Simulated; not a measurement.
# Hg2Ge: one candidate structure, part 2 of 2

Aim: relax Hg2Ge from this start, MoSi2 (C11b) type (I4/mmm, No. 139), and see where it ends.

DFT PBE, scalar-relativistic, plane waves, PAW. The steps go on from the part before.

## (4) Changing settings: xc_grid 4, basis.precision f64, eigensolver.kind davidson, preconditioner none

input.yaml

```yaml
crystal:
  lattice:
    - [-1.9298031717, 1.9298031717, 4.7178559111]
    - [1.9298031717, -1.9298031717, 4.7178559111]
    - [1.9298031717, 1.9298031717, -4.7178559111]
  atoms:
    - { symbol: Ge, position: [0.0, 0.0, 0.0] }
    - { symbol: Hg, position: [0.6641175375, 0.6641175375, 0.0] }
    - { symbol: Hg, position: [0.3358824625, 0.3358824625, 0.0] }
basis:
  ecutwfc: 420
  xc_grid: 4
  precision: f64
kpoints:
  mp_grid: { grid: [18, 18, 18] }
hamiltonian:
  xc: pbe
scf:
  occupations: { method: gaussian, width: 0.1 }
  eigensolver: { kind: davidson }
  mixing: { preconditioner: none }
output:
  forces: true
  eigenvalues: true
  stress: true
```

Launch:

```sh
$ dft run input.yaml --threads 1 --pin off --max-ram 2560MiB --backend cpu --events-out ev --progress --plain --runs-dir out
```

Output, shortened:

```text
Warning: RAYON_NUM_THREADS=1 ignored (pool sized by the plan → 1); use --threads N
[...]
Pseudopotentials: kind: paw
Pseudopotential: Ge, paw, valence charge 14, recommended cutoff 420 eV (normal), Ge.paw
Pseudopotential: Hg, paw, valence charge 20, recommended cutoff 420 eV (normal), Hg.paw
Functional definition: PBE
[...]
Crystal: 3 atoms, lattice volume = 70.280 Å³
Basis set: ecut = 420 eV, 1371 PW (Γ), exchange–correlation on 160×160×160 points (64 copies of the dense FFT grid, shifted against one another)
Bands: 33, of which v1, the nominal top of the filled ones, is band 27 counted from 1 (26 counted from 0)
Symmetry: 16 space group operations
Space group: I4/mmm (ITA 139), of the structure as read, at distance tolerance 4.1e-5 Å
k-points: 480 of 5832
[...]
SCF iter   1: F=—  HF=-31921.097172 eV  |F-HF|=—  |Δ(HF+E_count)|=         —  Δρ=1.11e-3  dr2=7.40e-4  ethr=1.77e-3  ⟨swp⟩=7.0  Hψ=63430  notcnv=0
[...]
SCF iter   6: F=-31921.097623 eV  HF=-31921.097623 eV  |F-HF|=4.38e-9  |Δ(HF+E_count)|=   7.12e-8  Δρ=4.72e-6  dr2=7.94e-9  ethr=1.56e-10  ⟨swp⟩=3.0  Hψ=37925  notcnv=0
[...]
SCF converged after 6 iterations
Free energy (F): -31921.097623 eV
[...]
E sigma→0 (E₀):  -31921.094854 eV
Entropy (-TS):   -0.005538 eV (-1.846 meV/atom)
Fermi energy:    12.830017 eV
[...]
--- Forces (eV/Å), atoms counted from 1 ---
  atom   1  Ge    -0.00000000     0.00000000     0.00000000
  atom   2  Hg     0.00000000     0.00000000     0.00014665
  atom   3  Hg     0.00000000     0.00000000    -0.00014665
[...]
--- Stress (GPa, compression-positive) ---
       -0.007992       0.000000       0.000000
        0.000000      -0.007992       0.000000
       -0.000000      -0.000000      -0.021648
  P = ⅓ Tr σ = -0.0125 GPa (-0.125 kbar)
--- Band table (eV; the first three rows and the last of 480) ---
[...]
```

Wall time 70 s (1 thread of Arm Neoverse V2, shared host); peak memory 0.97 GiB.

```
    run     ending  energy change  pressure (GPa)  gap (eV)  force (eV/Å)  cycles     time
 step 3  converged              0             0.0      0.00          0.00       -  3.6 min
variant  converged   0.0 meV/atom             0.0      0.00          0.00       6     70 s
```

Changing the numerical grids, arithmetic precision, solver and mixing leaves the energy as it was (0.0 meV/atom).

## (5) Second relaxation, mesh chosen anew

input.yaml

```yaml
crystal:
  lattice:
    - [-1.9298031717, 1.9298031717, 4.7178559111]
    - [1.9298031717, -1.9298031717, 4.7178559111]
    - [1.9298031717, 1.9298031717, -4.7178559111]
  atoms:
    - { symbol: Ge, position: [0.0, 0.0, 0.0] }
    - { symbol: Hg, position: [0.6641175375, 0.6641175375, 0.0] }
    - { symbol: Hg, position: [0.3358824625, 0.3358824625, 0.0] }
basis:
  ecutwfc: 420
kpoints:
  mp_grid: { grid: [16, 16, 16] }
hamiltonian:
  xc: pbe
scf:
  occupations: { method: gaussian, width: 0.1 }
output:
  forces: true
  stress: true
  eigenvalues: true
relax:
  adjacent_minimum: "off"
  f_tol: 0.01
  max_steps: 80
  cell: { stress_tol: 0.05 }
```

Launch:

```sh
$ dft run input.yaml --threads 1 --pin off --max-ram 2560MiB --backend cpu --events-out ev --progress --plain --runs-dir out
```

Output:

```text
Warning: RAYON_NUM_THREADS=1 ignored (pool sized by the plan → 1); use --threads N
[... 9 set-up lines as earlier in the session ...]
Crystal: 3 atoms, lattice volume = 70.280 Å³
Basis set: ecut = 420 eV, 1371 PW (Γ), exchange–correlation on 80×80×80 points (8 copies of the dense FFT grid, shifted against one another)
Bands: 33, of which v1, the nominal top of the filled ones, is band 27 counted from 1 (26 counted from 0)
[... 2 set-up lines as earlier in the session ...]
k-points: 349 of 4096
[... 8 set-up lines as earlier in the session ...]
SCF iter   1: F=—  HF=-31921.093823 eV  |F-HF|=—  |Δ(HF+E_count)|=         —  Δρ=1.10e-3  dr2=6.69e-4  ethr=1.77e-3  ⟨swp⟩=5.7  Hψ=42407  notcnv=0  defer=1
preconditioner: auto → Kerker (q_TF=auto, 2.611 Å⁻¹)  [metal: Δε(μ)=0.006 eV  Ē_g=15.329 eV  σ=0.100 eV  W_gap=0.03  n_scr=22 (ndim 8)  ℏωp=27.3 eV  f_vac=0.000  D(μ)=1.41/eV (n_scr^D=10)]
SCF iter   2: F=—  HF=-31921.094899 eV  |F-HF|=—  |Δ(HF+E_count)|=   1.08e-3  Δρ=6.44e-4  dr2=2.35e-4  ethr=1.24e-6  ⟨swp⟩=3.2  Hψ=27406  notcnv=0  defer=1
SCF iter   3: F=—  HF=-31921.094966 eV  |F-HF|=—  |Δ(HF+E_count)|=   6.77e-5  Δρ=1.51e-4  dr2=1.49e-5  ethr=4.35e-7  ⟨swp⟩=2.1  Hψ=16302  notcnv=0  defer=1
SCF iter   4: F=—  HF=-31921.094970 eV  |F-HF|=—  |Δ(HF+E_count)|=   3.41e-6  Δρ=6.47e-5  dr2=2.59e-6  ethr=2.76e-8  ⟨swp⟩=2.0  Hψ=17638  notcnv=0  defer=1
SCF iter   5: F=—  HF=-31921.094968 eV  |F-HF|=—  |Δ(HF+E_count)|=   1.25e-6  Δρ=2.65e-5  dr2=3.10e-7  ethr=4.81e-9  ⟨swp⟩=2.0  Hψ=17645  notcnv=0  defer=1
SCF iter   6: F=-31921.094969 eV  HF=-31921.094969 eV  |F-HF|=1.19e-8  |Δ(HF+E_count)|=   2.22e-7  Δρ=6.43e-6  dr2=3.32e-8  ethr=1.85e-10  ⟨swp⟩=6.8  Hψ=44529  notcnv=0
SCF 1 converged in 6 iterations: F = -31921.094969 eV  dr2 = 3.32e-8
relax step   1: F+E_penalty+E_count = -31921.09496870 eV  Δ(F+E_penalty+E_count) = +0.000e0 eV  max|allowed force component| = 5.704e-3 eV/Å  Δτ_max = 0.0000 Å  P = +0.007 GPa  Ω = 70.280 Å³  (6 SCF iters, dr2 threshold 1.00e-7 eV, accepted)
[... 2 set-up lines as earlier in the session ...]
iter 1 solved again at ethr=8.49e-8 eV; its pass at ethr=3.10e-3 eV (dr2=4.58e-5 eV) is discarded
SCF iter   1: F=—  HF=-31921.095173 eV  |F-HF|=—  |Δ(HF+E_count)|=         —  Δρ=7.97e-5  dr2=3.94e-6  ethr=8.49e-8  ⟨swp⟩=2.6  Hψ=50772  notcnv=0
preconditioner: auto → Kerker (q_TF=auto, 2.611 Å⁻¹)  [metal: Δε(μ)=0.008 eV  Ē_g=15.327 eV  σ=0.100 eV  W_gap=0.04  n_scr=22 (ndim 8)  ℏωp=27.3 eV  f_vac=0.000  D(μ)=1.40/eV (n_scr^D=10)]
SCF iter   2: F=—  HF=-31921.095174 eV  |F-HF|=—  |Δ(HF+E_count)|=   1.30e-6  Δρ=4.81e-5  dr2=1.52e-6  ethr=7.29e-9  ⟨swp⟩=1.5  Hψ=11928  notcnv=0
SCF iter   3: F=—  HF=-31921.095174 eV  |F-HF|=—  |Δ(HF+E_count)|=   4.77e-8  Δρ=9.49e-6  dr2=7.46e-8  ethr=2.82e-9  ⟨swp⟩=2.9  Hψ=18120  notcnv=0
SCF iter   4: F=-31921.095174 eV  HF=-31921.095174 eV  |F-HF|=9.40e-9  |Δ(HF+E_count)|=  2.22e-10  Δρ=4.02e-6  dr2=1.22e-8  ethr=1.23e-10  ⟨swp⟩=4.8  Hψ=40402  notcnv=0
SCF 2 converged in 4 iterations: F = -31921.095174 eV  dr2 = 1.22e-8
relax step   2: F+E_penalty+E_count = -31921.09517390 eV  Δ(F+E_penalty+E_count) = -2.052e-4 eV  max|allowed force component| = 3.102e-3 eV/Å  Δτ_max = 0.0012 Å  P = +0.003 GPa  Ω = 70.280 Å³  energy of the carried Pulay correction = +5.998e-7 eV  (4 SCF iters, dr2 threshold 6.66e-8 eV, accepted)
Crystal: 3 atoms, lattice volume = 69.934 Å³
Basis set: ecut = 420 eV, 1365 PW (Γ), exchange–correlation on 80×80×80 points (8 copies of the dense FFT grid, shifted against one another)
iter 1 solved again at ethr=2.43e-6 eV; its pass at ethr=3.10e-3 eV (dr2=1.31e-3 eV) is discarded
SCF iter   1: F=—  HF=-31921.097529 eV  |F-HF|=—  |Δ(HF+E_count)|=         —  Δρ=1.46e-3  dr2=1.31e-3  ethr=2.43e-6  ⟨swp⟩=2.0  Hψ=62992  notcnv=0
preconditioner: auto → Kerker (q_TF=auto, 2.613 Å⁻¹)  [metal: Δε(μ)=0.002 eV  Ē_g=15.336 eV  σ=0.100 eV  W_gap=0.01  n_scr=24 (ndim 8)  ℏωp=27.4 eV  f_vac=0.000  D(μ)=1.32/eV (n_scr^D=10)]
SCF iter   2: F=—  HF=-31921.097631 eV  |F-HF|=—  |Δ(HF+E_count)|=   1.01e-4  Δρ=9.44e-4  dr2=5.84e-4  ethr=2.42e-6  ⟨swp⟩=1.0  Hψ=11517  notcnv=0
SCF iter   3: F=—  HF=-31921.097737 eV  |F-HF|=—  |Δ(HF+E_count)|=   1.06e-4  Δρ=1.60e-4  dr2=1.63e-5  ethr=1.08e-6  ⟨swp⟩=2.0  Hψ=16397  notcnv=0
SCF iter   4: F=—  HF=-31921.097733 eV  |F-HF|=—  |Δ(HF+E_count)|=   3.90e-6  Δρ=8.08e-5  dr2=4.33e-6  ethr=3.02e-8  ⟨swp⟩=2.0  Hψ=18145  notcnv=0
SCF iter   5: F=—  HF=-31921.097730 eV  |F-HF|=—  |Δ(HF+E_count)|=   2.68e-6  Δρ=2.68e-5  dr2=5.29e-7  ethr=8.02e-9  ⟨swp⟩=2.0  Hψ=17874  notcnv=0
SCF iter   6: F=-31921.097730 eV  HF=-31921.097730 eV  |F-HF|=6.90e-9  |Δ(HF+E_count)|=   9.16e-8  Δρ=7.58e-6  dr2=3.46e-8  ethr=1.12e-10  ⟨swp⟩=3.0  Hψ=45979  notcnv=0
SCF 3 converged in 6 iterations: F = -31921.097730 eV  dr2 = 3.46e-8
relax step   3: F+E_penalty+E_count = -31921.09773014 eV  Δ(F+E_penalty+E_count) = -2.556e-3 eV  max|allowed force component| = 7.977e-2 eV/Å  Δτ_max = 0.0021 Å  P = +0.162 GPa  Ω = 69.934 Å³  energy of the carried Pulay correction = +1.128e-4 eV  (6 SCF iters, dr2 threshold 6.03e-8 eV, accepted)
[... from here on, the SCF cycles and remarks between the steps are left out ...]
relax step   4: F+E_penalty+E_count = -31921.10552012 eV  Δ(F+E_penalty+E_count) = -7.790e-3 eV  max|allowed force component| = 1.516e-1 eV/Å  Δτ_max = 0.0741 Å  P = +0.340 GPa  Ω = 69.913 Å³  energy of the carried Pulay correction = +1.346e-4 eV  (6 SCF iters, dr2 threshold 3.00e-7 eV, accepted)
relax step   5: F+E_penalty+E_count = -31921.11860172 eV  Δ(F+E_penalty+E_count) = -1.308e-2 eV  max|allowed force component| = 3.567e-2 eV/Å  Δτ_max = 0.0285 Å  P = -0.642 GPa  Ω = 70.749 Å³  energy of the carried Pulay correction = -8.143e-5 eV  (6 SCF iters, dr2 threshold 3.00e-7 eV, accepted)
relax step   6: F+E_penalty+E_count = -31921.08549078 eV  Δ(F+E_penalty+E_count) = +3.311e-2 eV  max|allowed force component| = 2.336e-1 eV/Å  Δτ_max = 0.0516 Å  P = +1.260 GPa  Ω = 67.682 Å³  energy of the carried Pulay correction = +7.998e-4 eV  (6 SCF iters, dr2 threshold 3.00e-7 eV, rejected (line search))
relax step   7: F+E_penalty+E_count = -31921.10996714 eV  Δ(F+E_penalty+E_count) = +8.635e-3 eV  max|allowed force component| = 8.955e-2 eV/Å  Δτ_max = 0.0181 Å  P = +1.440 GPa  Ω = 67.958 Å³  energy of the carried Pulay correction = +6.966e-4 eV  (10 SCF iters, rejected (line search))
relax step   8: F+E_penalty+E_count = -31921.12110611 eV  Δ(F+E_penalty+E_count) = -2.504e-3 eV  max|allowed force component| = 6.548e-5 eV/Å  Δτ_max = 0.0067 Å  P = -0.005 GPa  Ω = 69.815 Å³  energy of the carried Pulay correction = +1.778e-4 eV  (9 SCF iters, accepted)
relax step   9: F+E_penalty+E_count = -31921.12114436 eV  Δ(F+E_penalty+E_count) = -3.825e-5 eV  max|allowed force component| = 5.322e-4 eV/Å  Δτ_max = 0.0002 Å  P = +0.005 GPa  Ω = 69.776 Å³  energy of the carried Pulay correction = +1.895e-4 eV  (7 SCF iters, accepted)
relax step  10: F+E_penalty+E_count = -31921.12887420 eV  Δ(F+E_penalty+E_count) = -7.730e-3 eV  max|allowed force component| = 1.428e-3 eV/Å  Δτ_max = 0.0000 Å  P = +0.269 GPa  Ω = 69.776 Å³  stress off target by 7.55e-1 GPa  SCF on the basis re-selected at this cell (its energy is not comparable with the rows above)  (8 SCF iters)
relax step  11: F+E_penalty+E_count = -31921.13573583 eV  Δ(F+E_penalty+E_count) = -6.862e-3 eV  max|allowed force component| = 5.598e-3 eV/Å  Δτ_max = 0.0052 Å  P = +0.250 GPa  Ω = 69.783 Å³  energy of the carried Pulay correction = +1.157e-6 eV  (5 SCF iters, dr2 threshold 3.00e-7 eV, accepted)
relax step  12: F+E_penalty+E_count = -31921.14461042 eV  Δ(F+E_penalty+E_count) = -8.875e-3 eV  max|allowed force component| = 1.233e-2 eV/Å  Δτ_max = 0.0052 Å  P = +0.084 GPa  Ω = 69.939 Å³  energy of the carried Pulay correction = -3.810e-5 eV  (5 SCF iters, dr2 threshold 3.00e-7 eV, accepted)
relax step  13: F+E_penalty+E_count = -31921.14708833 eV  Δ(F+E_penalty+E_count) = -2.478e-3 eV  max|allowed force component| = 1.277e-2 eV/Å  Δτ_max = 0.0005 Å  P = +0.032 GPa  Ω = 69.724 Å³  energy of the carried Pulay correction = +2.789e-5 eV  (5 SCF iters, dr2 threshold 3.00e-7 eV, accepted)
relax step  14: F+E_penalty+E_count = -31921.14769520 eV  Δ(F+E_penalty+E_count) = -6.069e-4 eV  max|allowed force component| = 1.112e-2 eV/Å  Δτ_max = 0.0048 Å  P = +0.025 GPa  Ω = 69.755 Å³  energy of the carried Pulay correction = +1.815e-5 eV  (6 SCF iters, dr2 threshold 4.90e-8 eV, accepted)
relax step  15: F+E_penalty+E_count = -31921.14746930 eV  Δ(F+E_penalty+E_count) = +2.259e-4 eV  max|allowed force component| = 1.618e-2 eV/Å  Δτ_max = 0.0076 Å  P = -0.095 GPa  Ω = 70.085 Å³  energy of the carried Pulay correction = -7.621e-5 eV  (7 SCF iters, dr2 threshold 7.73e-9 eV, rejected (line search))
relax step  16: F+E_penalty+E_count = -31921.14779444 eV  Δ(F+E_penalty+E_count) = -9.924e-5 eV  max|allowed force component| = 5.187e-4 eV/Å  Δτ_max = 0.0028 Å  P = +0.003 GPa  Ω = 69.844 Å³  energy of the carried Pulay correction = -7.627e-6 eV  (8 SCF iters, accepted)
relax step  17: F+E_penalty+E_count = -31921.14856690 eV  Δ(F+E_penalty+E_count) = -7.725e-4 eV  max|allowed force component| = 7.581e-4 eV/Å  Δτ_max = 0.0000 Å  P = +0.046 GPa  Ω = 69.844 Å³  stress off target by 1.18e-1 GPa  SCF on the basis re-selected at this cell (its energy is not comparable with the rows above)  (8 SCF iters)
relax step  18: F+E_penalty+E_count = -31921.14868120 eV  Δ(F+E_penalty+E_count) = -1.143e-4 eV  max|allowed force component| = 2.133e-4 eV/Å  Δτ_max = 0.0004 Å  P = -0.015 GPa  Ω = 69.920 Å³  energy of the carried Pulay correction = -1.915e-5 eV  (4 SCF iters, dr2 threshold 3.48e-8 eV, accepted)
iter 1 solved again at ethr=8.57e-9 eV; its pass at ethr=3.10e-3 eV (dr2=4.63e-6 eV) is discarded
SCF iter   1: F=—  HF=-31921.148596 eV  |F-HF|=—  |Δ(HF+E_count)|=         —  Δρ=1.50e-4  dr2=3.62e-7  ethr=8.57e-9  ⟨swp⟩=4.0  Hψ=72124  notcnv=0
SCF iter   2: F=—  HF=-31921.148672 eV  |F-HF|=—  |Δ(HF+E_count)|=   7.66e-5  Δρ=7.62e-5  dr2=1.04e-7  ethr=6.71e-10  ⟨swp⟩=1.0  Hψ=11517  notcnv=0
SCF iter   3: F=—  HF=-31921.148701 eV  |F-HF|=—  |Δ(HF+E_count)|=   2.88e-5  Δρ=1.63e-6  dr2=4.49e-9  ethr=1.93e-10  ⟨swp⟩=1.0  Hψ=11517  notcnv=0
SCF iter   4: F=—  HF=-31921.148701 eV  |F-HF|=—  |Δ(HF+E_count)|=   1.83e-9  Δρ=9.79e-7  dr2=6.98e-10  ethr=8.31e-12  ⟨swp⟩=2.1  Hψ=17945  notcnv=0
SCF iter   5: F=—  HF=-31921.148701 eV  |F-HF|=—  |Δ(HF+E_count)|=  4.62e-10  Δρ=2.76e-7  dr2=4.69e-11  ethr=1.29e-12  ⟨swp⟩=2.0  Hψ=18141  notcnv=0
SCF iter   6: F=-31921.148701 eV  HF=-31921.148701 eV  |F-HF|=1.09e-11  |Δ(HF+E_count)|=  1.09e-11  Δρ=5.93e-8  dr2=3.98e-12  ethr=1.00e-12  ⟨swp⟩=5.0  Hψ=46076  notcnv=0
SCF 19 converged in 6 iterations: F = -31921.148701 eV  dr2 = 3.98e-12
relax step  19: F+E_penalty+E_count = -31921.14870088 eV  Δ(F+E_penalty+E_count) = -1.968e-5 eV  max|allowed force component| = 2.383e-4 eV/Å  Δτ_max = 0.0000 Å  P = -0.016 GPa  Ω = 69.920 Å³  stress off target by 2.27e-2 GPa  SCF on the basis re-selected at this cell (its energy is not comparable with the rows above)  (6 SCF iters)
basis re-selected at this cell: Δ(F+E_penalty+E_count) = -1.968e-5 eV, ΔP = -0.001 GPa vs the last step (what re-selecting the basis moved, of the pressure what is left beyond the Pulay correction that the steps carried, after the strain that the cell walked since its last selection, with what the two solves' SCF thresholds leave and, on support functions, any second-order correction that the steps lacked; it is no measure of the basis error at this ecutwfc). This SCF's stress stands 2.27e-2 GPa from its target on what of the cell is left free (relax.cell.stress_tol is 5.00e-2 GPa) and its largest allowed force component is 2.38e-4 eV/Å (relax.f_tol is 1.00e-2 eV/Å): within both
SCF converged after 6 iterations
Free energy (F): -31921.148701 eV
Harris-Foulkes:  -31921.148701 eV  (|F-HF|=1.09e-11)
Internal energy: -31921.143189 eV  (E = F + TS)
E sigma→0 (E₀):  -31921.145945 eV
Entropy (-TS):   -0.005512 eV (-1.837 meV/atom)
Fermi energy:    12.927737 eV
--- Per-component energies (eV) ---
  E_band       = -943.167892
  E_kinetic    = 1316.581031
  E_local      = -7361.961288  (includes V_loc(G=0)·N_el)
  E_nonlocal   = 557.880911
  E_hartree    = 3160.387643
  E_xc         = -516.228165
  E_vxc        = -588.710738  (∫ρ·V_xc dr)
  E_paw        = -21903.920882  (= ΣΔE_a)
  E_vpaw       = -1187.735246  (= ΣTr[D̂ρ^β])
  E_aug_tail   = 0.002176  (compensation charges beyond the density's cutoff)
  E_ewald      = -7173.884614
  E_smearing   = -0.005512  (= −TS)
  E_closure    = 0.000000  (closes the sum)
  Σ components = -31921.148701   (vs F -31921.148701, Δ=0.00e0)
--- Forces (eV/Å), atoms counted from 1 ---
  atom   1  Ge    -0.00000000    -0.00000000     0.00000000
  atom   2  Hg     0.00000000    -0.00000000     0.00023830
  atom   3  Hg    -0.00000000     0.00000000    -0.00023830
  max |Σ_I F_I| component: 1.73e-18 eV/Å
--- Stress (GPa, compression-positive) ---
       -0.022659       0.000000       0.000000
        0.000000      -0.022659      -0.000000
        0.000000       0.000000      -0.002467
  P = ⅓ Tr σ = -0.0159 GPa (-0.159 kbar)
--- Band table (eV; the first three rows and the last of 349) ---
  k-point 0: bands = ["-101.9712", "-101.9706", "-50.4198", "-50.4111", "-50.4111", "-50.4068", "-50.4048", "-50.4048", "-12.0631", "-12.0595", "-12.0517", "-12.0517", "-12.0351", "2.1994", "5.2916", "5.3695", "5.7858", "6.0004", "6.0387", "6.0387", "6.3427", "6.4769", "6.4769", "6.6394", "7.5786", "8.3852", "15.6056", "15.6056", "17.2046", "17.8491", "19.3866", "19.3866", "20.1508"]
  k-point 1: bands = ["-101.9712", "-101.9706", "-50.4197", "-50.4116", "-50.4114", "-50.4065", "-50.4052", "-50.4050", "-12.0626", "-12.0581", "-12.0520", "-12.0520", "-12.0357", "2.2938", "5.3446", "5.4050", "5.8046", "6.0147", "6.0236", "6.0261", "6.2407", "6.4111", "6.4737", "6.6185", "7.8143", "8.4886", "14.7341", "15.2536", "17.0227", "18.2104", "18.9885", "20.2055", "20.6697"]
  k-point 2: bands = ["-101.9711", "-101.9706", "-50.4193", "-50.4126", "-50.4123", "-50.4064", "-50.4061", "-50.4057", "-12.0610", "-12.0540", "-12.0529", "-12.0528", "-12.0374", "2.5688", "5.4910", "5.5057", "5.8566", "5.9634", "5.9856", "5.9985", "6.1147", "6.3213", "6.4680", "6.5544", "8.3139", "8.7963", "13.5742", "14.4967", "15.8769", "18.0628", "19.6731", "21.1480", "21.9152"]
  k-point 348: bands = ["-101.9712", "-101.9706", "-50.4189", "-50.4111", "-50.4111", "-50.4077", "-50.4047", "-50.4047", "-12.0631", "-12.0595", "-12.0517", "-12.0517", "-12.0351", "2.5612", "4.9002", "5.3427", "5.4284", "5.8162", "5.9239", "5.9239", "6.3485", "6.5208", "6.6277", "6.6277", "6.6331", "12.8485", "12.8676", "15.1172", "15.1172", "19.7802", "20.1497", "21.2981", "21.8830"]
--- Relaxed structure (16 steps of the walk, 13 accepted, 3 SCFs on fresh bases) ---
  F+E_penalty+E_count = -31921.14870088 eV   max|allowed force component| = 2.383e-4 eV/Å   (the final SCF, on the basis selected at the relaxed cell)
  cell:  # Å, volume = 69.9205 Å³
    - [-1.707751845986085, 1.707751845986085, 5.993699953087597]
    - [1.707751845986085, -1.707751845986085, 5.993699953087597]
    - [1.707751845986085, 1.707751845986085, -5.993699953087597]
  atoms:
    - { symbol: Ge, position: [7.420891144811299e-19, 7.420891144811325e-19, -1.7876808463685e-33] }
    - { symbol: Hg, position: [0.6577673536442992, 0.6577673536442992, 1.902186414958748e-33] }
    - { symbol: Hg, position: [0.3422326463557009, 0.3422326463557009, 5.976249651538031e-34] }
```

Run time: 13 min. Hardware: 1 thread of Arm Neoverse V2, shared host; peak memory 0.87 GiB.

The steps of the relaxation:

```
step  E - E(step 1) (eV/cell)  largest force component (eV/Å)  pressure (GPa)  volume (Å³)
   1                   0.0000                          0.0057            0.01        70.28
   2                  -0.0002                          0.0031            0.00        70.28
   3                  -0.0028                          0.0798            0.16        69.93
   4                  -0.0106                          0.1516            0.34        69.91
   5                  -0.0236                          0.0357           -0.64        70.75
   6                   0.0095                          0.2336            1.26        67.68
   7                  -0.0150                          0.0896            1.44        67.96
   8                  -0.0261                          0.0001            0.00        69.81
   9                  -0.0262                          0.0005            0.00        69.78
  10                  -0.0339                          0.0014            0.27        69.78
  11                  -0.0408                          0.0056            0.25        69.78
  12                  -0.0496                          0.0123            0.08        69.94
  13                  -0.0521                          0.0128            0.03        69.72
  14                  -0.0527                          0.0111            0.03        69.75
  15                  -0.0525                          0.0162           -0.10        70.08
  16                  -0.0528                          0.0005            0.00        69.84
  17                  -0.0536                          0.0008            0.05        69.84
  18                  -0.0537                          0.0002           -0.02        69.92
  19                  -0.0537                          0.0002           -0.02        69.92
```

Step 1 is the start. Steps 10, 17, 19 each repeat the geometry before them on a plane-wave basis chosen anew, so the energy can jump there without any move. Steps 6, 7, 15 were tried and not accepted.

Lengths and angles in the start's conventional setting:

|  | before | after | change |
| --- | --- | --- | --- |
| a (Å) | 3.860 | 3.416 | -11.5 % |
| b (Å) | 3.860 | 3.416 | -11.5 % |
| c (Å) | 9.436 | 11.987 | +27.0 % |
| volume (Å³/atom) | 23.43 | 23.31 | -0.5 % |
| shortest distance (Å) | 3.097 | 3.067 | -1.0 % |
| space group (0.01 Å) | I4/mmm | I4/mmm | same |

Forces and stress were held to the start's 16 operations: a distortion of lower symmetry was not tested.

## (6) Results

The summary covers parts 1 to 2. Changes of volume or cell count from the first structure of part 1.

Formation energies count from the elements, computed with the same settings in runs not shown here.

| quantity | value |
| --- | --- |
| cell (conventional) | a = 3.416 Å, b = 3.416 Å, c = 11.987 Å, α = 90.00°, β = 90.00°, γ = 90.00° |
| space group | I4/mmm (No. 139) |
| volume | 23.31 Å³/atom |
| gap on the mesh | none (metal) |
| formation energy from the elements | +0.240 eV/atom |

What this shows: The space group stayed I4/mmm, and from the first guess the volume went from 21.83 to 23.31 Å³/atom. The formation energy of +0.24 eV/atom is positive, so the elements lie lower than this structure; another structure of the compound can lie lower. The runs treat Hg without spin-orbit coupling.
